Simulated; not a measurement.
# Tc (fcc): from the first guess to the electronic structure

Computed with an electronic-structure code (DFT PBE, scalar-relativistic, plane waves, PAW, unless a step's input says otherwise).

### 1 Starting point

The structure is cubic, space group Fm-3m (No. 225). The conventional cell has a = 3.852 Å, b = 3.852 Å, c = 3.852 Å, α = 90.00°, β = 90.00°, γ = 90.00°. Tc (site symmetry m-3m) has 12 Tc at 2.72 Å as nearest neighbours.

Structure file:

```cif
data_structure
_symmetry_space_group_name_H-M 'Fm-3m'
_symmetry_Int_Tables_number 225
_cell_length_a 3.8519
_cell_length_b 3.8519
_cell_length_c 3.8519
_cell_angle_alpha 90.000
_cell_angle_beta 90.000
_cell_angle_gamma 90.000
_cell_volume 57.15
loop_
_atom_site_label
_atom_site_type_symbol
_atom_site_symmetry_multiplicity
_atom_site_Wyckoff_symbol
_atom_site_fract_x
_atom_site_fract_y
_atom_site_fract_z
_atom_site_occupancy
Tc1 Tc 4 a 0.00000 0.00000 0.00000 1
```

### 2 At the starting volume

Contents of input.yaml:

```yaml
crystal:
  lattice:
    - [0.0, 1.9259370262, 1.9259370262]
    - [1.9259370262, 0.0, 1.9259370262]
    - [1.9259370262, 1.9259370262, 0.0]
  atoms:
    - { symbol: Tc, position: [0.0, 0.0, 0.0] }
basis:
  ecutwfc: 600
  ecutrho_ratio: 5
kpoints:
  mp_grid: { grid: [18, 18, 18] }
hamiltonian:
  xc: pbe
scf:
  occupations: { method: gaussian, width: 0.05 }
output:
  forces: true
  stress: true
  eigenvalues: true
```

Q: Estimate wall time and peak memory on 2 threads of an x86-64 CPU, shared host.

About 2 s, with a peak of 0.39 GiB.
